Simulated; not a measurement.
# RePt3 (element-swapped structure): how the settings move a single-point run

How sensitive is a single-point run of RePt3 (element-swapped structure) to its settings? A reference run comes first, then four runs with altered input.

Computed with an electronic-structure code (reference: DFT r2SCAN, plane waves, PAW, scalar-relativistic, no spin polarisation, unless a step's input says otherwise).

## 1. The starting structure

Symmetry: Pm-3m, No. 221, cubic system. The conventional cell has a = 4.501 Å, b = 4.501 Å, c = 4.501 Å, α = 90.00°, β = 90.00°, γ = 90.00°. Re (site symmetry m-3m) has 6 Pt at 2.25 Å as nearest neighbours. Around Pt (site symmetry 4/mmm) lie 2 Re at 2.25 Å.

As a file:

```
Re Pt
1.0
     4.50082    0.00000    0.00000
     0.00000    4.50082    0.00000
     0.00000    0.00000    4.50082
Re Pt
1 3
Direct
  0.00000 0.00000 0.00000
  0.50000 0.00000 0.00000
  0.00000 0.50000 0.00000
  0.00000 0.00000 0.50000
```

## 2. The reference run

input.yaml

```yaml
crystal:
  lattice:
    - [4.500821, 0.0, 0.0]
    - [0.0, 4.500821, 0.0]
    - [0.0, 0.0, 4.500821]
  atoms:
    - { symbol: Re, position: [0.0, 0.0, 0.0] }
    - { symbol: Pt, position: [0.5, 0.0, 0.0] }
    - { symbol: Pt, position: [0.0, 0.5, 0.0] }
    - { symbol: Pt, position: [0.0, 0.0, 0.5] }
  symmetry: { tolerance: 0.0003 }
kpoints:
  mp_grid: { grid: [4, 4, 4], shift: [0, 0, 0] }
magnetization:
  spin_polarized: false
scf:
  occupations: { method: fermi_dirac }
hamiltonian:
  pseudopotentials: { kind: paw }
  xc: r2scan
basis:
  ecutwfc: 500
output:
  forces: true
  stress: true
  eigenvalues: true
```

Launch:

```bash
$ dft run input.yaml --threads 1 --pin off --max-ram 2560MiB --backend cpu --events-out ev --progress --plain --runs-dir out
```

Standard output (excerpt; [...] marks lines left out):

```text
Warning: RAYON_NUM_THREADS=1 ignored (pool sized by the plan → 1); use --threads N
[...]
Pseudopotentials: kind: paw
Pseudopotential: Re, paw, valence charge 15, recommended cutoff 500 eV (meta_gga), Re.paw
Pseudopotential: Pt, paw, valence charge 18, recommended cutoff 500 eV (meta_gga), Pt.paw
Functional definition: r2SCAN
[...]
Crystal: 4 atoms, lattice volume = 91.175 Å³
Basis set: ecut = 500 eV, 2325 PW (Γ), exchange–correlation on 144×144×144 points (64 copies of the dense FFT grid, shifted against one another)
Bands: 42, of which v1, the nominal top of the filled ones, is band 35 counted from 1 (34 counted from 0)
Symmetry: 48 space group operations
Space group: Pm-3m (ITA 221), of the structure as read, at distance tolerance 1.4e-3 Å
k-points: 10 of 64
[...]
SCF iter   1: F=—  HF=-48482.860921 eV  |F-HF|=—  |Δ(HF+E_count)|=         —  Δρ=1.26e-2  dr2=2.29e-1  dr2_τ=2.83e-1  ethr=1.77e-3  ⟨swp⟩=6.4  Hψ=1640  notcnv=0
[...]
SCF iter   7: F=-48482.874688 eV  HF=-48482.874688 eV  |F-HF|=1.82e-10  |Δ(HF+E_count)|=   7.72e-9  Δρ=1.18e-6  dr2=8.11e-10  dr2_τ=5.32e-10  ethr=1.45e-10  ⟨swp⟩=7.5  Hψ=1665  notcnv=0
[...]
SCF converged after 7 iterations
Free energy (F): -48482.874688 eV
[...]
E sigma→0 (E₀):  -48482.809701 eV
Entropy (-TS):   -0.129975 eV (-32.494 meV/atom)
Fermi energy:    13.543468 eV
[...]
--- Forces (eV/Å), atoms counted from 1 ---
  atom   1  Re    -0.00000000     0.00000000     0.00000000
  atom   2  Pt    -0.00000000    -0.00000000     0.00000000
  atom   3  Pt     0.00000000     0.00000000    -0.00000000
  atom   4  Pt     0.00000000    -0.00000000     0.00000000
[...]
--- Stress (GPa, compression-positive) ---
       33.725996       0.000000       0.000000
        0.000000      33.725996       0.000000
        0.000000       0.000000      33.725996
  P = ⅓ Tr σ = 33.7260 GPa (337.260 kbar)
--- Band table (eV; the first three rows and the last of 10) ---
[...]
```

It took 7.8 s on 1 thread of an Arm CPU, shared host; peak memory 0.54 GiB.

## 3. Changing settings: occupations.width 0.1, pseudopotentials.kind nc

Changes to input.yaml since step 2:

```diff
@@ -16,5 +16,5 @@
 scf:
-  occupations: { method: fermi_dirac }
+  occupations: { method: fermi_dirac, width: 0.1 }
 hamiltonian:
-  pseudopotentials: { kind: paw }
+  pseudopotentials: { kind: nc }
   xc: r2scan
```

Launch:

```bash
$ dft run input.yaml --threads 1 --pin off --max-ram 2560MiB --backend cpu --events-out ev --progress --plain --runs-dir out
```

Standard output (excerpt; [...] marks lines left out):

```text
Warning: basis.ecutwfc = 500 eV is below the records' recommended 1230 eV, and the density's cutoff is lower with it unless basis.ecutrho_ratio is high enough to keep the records' density cutoff: compare with a run at a higher cutoff
Warning: RAYON_NUM_THREADS=1 ignored (pool sized by the plan → 1); use --threads N
[...]
Pseudopotentials: kind: nc
Pseudopotential: Re, nc, valence charge 15, recommended cutoff 1230 eV (normal), Re.nc.paw
Pseudopotential: Pt, nc, valence charge 18, recommended cutoff 1142.878222 eV (normal), Pt.nc.paw
[... 1 set-up line as earlier in the session ...]
[...]
Crystal: 4 atoms, lattice volume = 91.175 Å³
Basis set: ecut = 500 eV, 2325 PW (Γ), exchange–correlation on 144×144×144 points (64 copies of the dense FFT grid, shifted against one another)
Bands: 42, of which v1, the nominal top of the filled ones, is band 35 counted from 1 (34 counted from 0)
[... 2 set-up lines as earlier in the session ...]
k-points: 10 of 64
[...]
SCF iter   1: F=—  HF=-13584.811301 eV  |F-HF|=—  |Δ(HF+E_count)|=         —  Δρ=1.29e-1  dr2=1.74e1  dr2_τ=1.00e1  ethr=3.10e-3  ⟨swp⟩=6.3  Hψ=1666  notcnv=0
[...]
SCF iter   7: F=-13581.759380 eV  HF=-13581.759380 eV  |F-HF|=3.40e-10  |Δ(HF+E_count)|=   4.21e-8  Δρ=2.37e-6  dr2=3.87e-9  dr2_τ=2.29e-9  ethr=1.45e-10  ⟨swp⟩=7.2  Hψ=2058  notcnv=0
[...]
SCF converged after 7 iterations
Free energy (F): -13581.759380 eV
[...]
E sigma→0 (E₀):  -13581.690214 eV
Entropy (-TS):   -0.138330 eV (-34.583 meV/atom)
Fermi energy:    13.799976 eV
[...]
--- Forces (eV/Å), atoms counted from 1 ---
  atom   1  Re    -0.00000000    -0.00000000     0.00000000
  atom   2  Pt     0.00000000    -0.00000000     0.00000000
  atom   3  Pt     0.00000000     0.00000000     0.00000000
  atom   4  Pt     0.00000000     0.00000000     0.00000000
[...]
--- Stress (GPa, compression-positive) ---
       35.352885       0.000000       0.000000
        0.000000      35.352885       0.000000
        0.000000       0.000000      35.352885
  P = ⅓ Tr σ = 35.3529 GPa (353.529 kbar)
--- Band table (eV; the first three rows and the last of 10) ---
[...]
```

It took 7.6 s on 1 thread of an Arm CPU, shared host; peak memory 0.49 GiB.

A change of potentials puts the total energy on another scale; the pressure goes from 33.7 to 35.4 GPa. The cutoff is far under what these potentials recommend, so these values carry a basis error that can be large.

## 4. Variant: mp_grid.shift [0.5, 0.5, 0.5]

Changes to input.yaml since step 2:

```diff
@@ -12,3 +12,3 @@
 kpoints:
-  mp_grid: { grid: [4, 4, 4], shift: [0, 0, 0] }
+  mp_grid: { grid: [4, 4, 4], shift: [0.5, 0.5, 0.5] }
 magnetization:
@@ -26 +26,5 @@
   eigenvalues: true
+  write_density: true
+  write_potential: true
+  elf: true
+  volumetric_format: npy
```

Launch:

```bash
$ dft run input.yaml --threads 1 --pin off --max-ram 2560MiB --backend cpu --events-out ev --progress --plain --runs-dir out
```

Standard output (excerpt; [...] marks lines left out):

```text
Warning: RAYON_NUM_THREADS=1 ignored (pool sized by the plan → 1); use --threads N
[...]
[... 4 set-up lines as earlier in the session ...]
[...]
Crystal: 4 atoms, lattice volume = 91.175 Å³
Basis set: ecut = 500 eV, 2325 PW (Γ), exchange–correlation on 144×144×144 points (64 copies of the dense FFT grid, shifted against one another)
Bands: 42, of which v1, the nominal top of the filled ones, is band 35 counted from 1 (34 counted from 0)
[... 2 set-up lines as earlier in the session ...]
k-points: 4 of 64
[...]
SCF iter   1: F=—  HF=-48482.624264 eV  |F-HF|=—  |Δ(HF+E_count)|=         —  Δρ=1.57e-2  dr2=3.76e-1  dr2_τ=3.25e-1  ethr=1.77e-3  ⟨swp⟩=6.5  Hψ=636  notcnv=0
[...]
SCF iter   7: F=-48482.603360 eV  HF=-48482.603360 eV  |F-HF|=6.66e-9  |Δ(HF+E_count)|=   6.38e-7  Δρ=6.09e-6  dr2=3.31e-8  dr2_τ=1.19e-8  ethr=1.45e-10  ⟨swp⟩=12.5  Hψ=1293  notcnv=0
[...]
SCF converged after 7 iterations
Free energy (F): -48482.603360 eV
[...]
E sigma→0 (E₀):  -48482.535066 eV
Entropy (-TS):   -0.136588 eV (-34.147 meV/atom)
Fermi energy:    13.716593 eV
[...]
--- Forces (eV/Å), atoms counted from 1 ---
  atom   1  Re    -0.00000000     0.00000000     0.00000000
  atom   2  Pt    -0.00000000    -0.00000000    -0.00000000
  atom   3  Pt     0.00000000     0.00000000    -0.00000000
  atom   4  Pt     0.00000000     0.00000000     0.00000000
[...]
--- Stress (GPa, compression-positive) ---
       33.976135       0.000000       0.000000
        0.000000      33.976135       0.000000
        0.000000       0.000000      33.976135
  P = ⅓ Tr σ = 33.9761 GPa (339.761 kbar)
--- Band table (eV) ---
[...]
```

Wall time 5.7 s (1 thread of an Arm CPU, shared host); peak memory 0.51 GiB.

Changing the k-point mesh moves the energy by +67.8 meV/atom. The energy is not variational in the mesh, so the sign tells nothing.

## 5. Changed: lower_state_search standard

Changes to input.yaml since step 2:

```diff
@@ -17,2 +17,3 @@
   occupations: { method: fermi_dirac }
+  lower_state_search: standard
 hamiltonian:
```

Launch:

```bash
$ dft run input.yaml --threads 1 --pin off --max-ram 2560MiB --backend cpu --events-out ev --progress --plain --runs-dir out
```

Standard output (excerpt; [...] marks lines left out):

```text
Warning: RAYON_NUM_THREADS=1 ignored (pool sized by the plan → 1); use --threads N
[...]
[... 4 set-up lines as earlier in the session ...]
[...]
Crystal: 4 atoms, lattice volume = 91.175 Å³
Basis set: ecut = 500 eV, 2325 PW (Γ), exchange–correlation on 144×144×144 points (64 copies of the dense FFT grid, shifted against one another)
Bands: 42, of which v1, the nominal top of the filled ones, is band 35 counted from 1 (34 counted from 0)
[... 2 set-up lines as earlier in the session ...]
k-points: 10 of 64
[...]
SCF iter   1: F=-48482.723274 eV  HF=-48482.860921 eV  |F-HF|=1.38e-1  |Δ(HF+E_count)|=         —  Δρ=1.26e-2  dr2=2.29e-1  dr2_τ=2.83e-1  ethr=1.77e-3  ⟨swp⟩=6.4  Hψ=1680  notcnv=0
[...]
SCF iter   7: F=-48482.874688 eV  HF=-48482.874688 eV  |F-HF|=1.82e-10  |Δ(HF+E_count)|=   7.72e-9  Δρ=1.18e-6  dr2=8.11e-10  dr2_τ=5.32e-10  ethr=1.45e-10  ⟨swp⟩=7.5  Hψ=1665  notcnv=0
[...]
SCF converged after 7 iterations
Free energy (F): -48482.874688 eV
[...]
E sigma→0 (E₀):  -48482.809701 eV
Entropy (-TS):   -0.129975 eV (-32.494 meV/atom)
Fermi energy:    13.543468 eV
[...]
--- Forces (eV/Å), atoms counted from 1 ---
  atom   1  Re    -0.00000000     0.00000000     0.00000000
  atom   2  Pt    -0.00000000    -0.00000000     0.00000000
  atom   3  Pt     0.00000000     0.00000000    -0.00000000
  atom   4  Pt     0.00000000    -0.00000000     0.00000000
[...]
--- Stress (GPa, compression-positive) ---
       33.725996       0.000000       0.000000
        0.000000      33.725996       0.000000
        0.000000       0.000000      33.725996
  P = ⅓ Tr σ = 33.7260 GPa (337.260 kbar)
--- Band table (eV; the first three rows and the last of 10) ---
[...]
```

Wall time 8.4 s (1 thread of an Arm CPU, shared host); peak memory 0.54 GiB.

The changed input (search for lower states) leaves the energy the same to the digits printed.

## 6. Variant: ecutwfc 18.4 Ry

Changes to input.yaml since step 2:

```diff
@@ -21,3 +21,3 @@
 basis:
-  ecutwfc: 500
+  ecutwfc: "18.4 Ry"
 output:
```

Launch:

```bash
$ dft run input.yaml --threads 1 --pin off --max-ram 2560MiB --backend cpu --events-out ev --progress --plain --runs-dir out
```

Standard output (excerpt; [...] marks lines left out):

```text
Warning: basis.ecutwfc = 250.34475346308957 eV is below the records' recommended 500 eV, and the density's cutoff is lower with it unless basis.ecutrho_ratio is high enough to keep the records' density cutoff: compare with a run at a higher cutoff
Warning: RAYON_NUM_THREADS=1 ignored (pool sized by the plan → 1); use --threads N
[...]
[... 4 set-up lines as earlier in the session ...]
[...]
Crystal: 4 atoms, lattice volume = 91.175 Å³
Basis set: ecut = 250.34475346308957 eV, 799 PW (Γ), exchange–correlation on 96×96×96 points (64 copies of the dense FFT grid, shifted against one another)
Bands: 42, of which v1, the nominal top of the filled ones, is band 35 counted from 1 (34 counted from 0)
[... 2 set-up lines as earlier in the session ...]
k-points: 10 of 64
[...]
SCF iter   1: F=—  HF=-48477.154007 eV  |F-HF|=—  |Δ(HF+E_count)|=         —  Δρ=3.43e-2  dr2=4.22e-1  dr2_τ=3.92e-1  ethr=1.77e-3  ⟨swp⟩=6.4  Hψ=1579  notcnv=0
[...]
SCF iter   6: F=-48477.184983 eV  HF=-48477.184983 eV  |F-HF|=2.97e-9  |Δ(HF+E_count)|=   8.93e-7  Δρ=8.21e-6  dr2=4.93e-8  dr2_τ=4.19e-9  ethr=1.45e-10  ⟨swp⟩=5.5  Hψ=1810  notcnv=0
[...]
SCF converged after 6 iterations
Free energy (F): -48477.184983 eV
[...]
E sigma→0 (E₀):  -48477.122780 eV
Entropy (-TS):   -0.124407 eV (-31.102 meV/atom)
Fermi energy:    13.542694 eV
[...]
--- Forces (eV/Å), atoms counted from 1 ---
  atom   1  Re    -0.00000000     0.00000000     0.00000000
  atom   2  Pt    -0.00000000    -0.00000000     0.00000000
  atom   3  Pt     0.00000000    -0.00000000    -0.00000000
  atom   4  Pt     0.00000000     0.00000000     0.00000000
[...]
--- Stress (GPa, compression-positive) ---
       32.066093      -0.000000       0.000000
        0.000000      32.066093       0.000000
        0.000000       0.000000      32.066093
  P = ⅓ Tr σ = 32.0661 GPa (320.661 kbar)
--- Band table (eV; the first three rows and the last of 10) ---
[...]
```

Wall time 2.8 s (1 thread of an Arm CPU, shared host); peak memory 0.34 GiB.

Changing the cutoff moves the energy by +1.42 eV/atom, and the pressure goes from 33.7 to 32.1 GPa. The lower cutoff gives the higher energy: the smaller basis describes the state less well. The log warns that the cutoff is under what these potentials recommend, so the shift is basis error. Cost: 6 SCF cycles against 7, 2.8 s against 7.8 s. The variant is not converged in its settings.

## 7. Side by side

```
                                               run     ending   energy change  pressure (GPa)  gap (eV)  force (eV/Å)  cycles   time
                                         reference  converged               0            33.7      0.00          0.00       7  7.8 s
1: occupations.width 0.1, pseudopotentials.kind nc  converged  not comparable            35.4      0.00          0.00       7  7.6 s
                  2: mp_grid.shift [0.5, 0.5, 0.5]  converged  +67.8 meV/atom            34.0      0.00          0.00       7  5.7 s
                    3: lower_state_search standard  converged    0.0 meV/atom            33.7      0.00          0.00       7  8.4 s
                                4: ecutwfc 18.4 Ry  converged   +1.42 eV/atom            32.1      0.00          0.00       6  2.8 s
```

Times don't compare one to one where runs were asked for different outputs or read a saved state (see the inputs); cycles may leave out searches for a lower state.

Residual by cycle in the longest SCF loop of each run; runs are numbered as in the table. The quantity is the density residual dr2, in eV.

```
cycle  reference   run 1    run 2    run 3    run 4
    1      0.229    17.4    0.376    0.229    0.422
    2     0.0214    1.03   0.0651   0.0214    0.071
    3    0.00353  0.0252   0.0166  0.00353  0.00382
    4     3.4e-4  8.0e-4  0.00158   3.4e-4   5.5e-5
    5     1.5e-5  1.2e-5   4.9e-5   1.5e-5   3.2e-6
    6     1.3e-7  4.7e-7   8.7e-7   1.3e-7   4.9e-8
    7    8.1e-10  3.9e-9   3.3e-8  8.1e-10        -
```

**Reading.** Of the converged runs whose energies compare with the reference's, «ecutwfc 18.4 Ry» moves the energy most (+1.42 eV/atom) and «lower_state_search standard» least (0.0 meV/atom). Runs 1 and 4 ran under the cutoff that the potentials recommend, as the log warns, so basis error is mixed into their values, and swamps them where the cutoff is far short. The structure is not at rest: the sound run finds 34 GPa, so these are no properties of the relaxed crystal. 

The reference is no final answer either: it is run without spin, though an odd electron count or open d shells could carry moments; its mesh is coarse for a cell with so small a gap or none; the structure is made up and not relaxed.
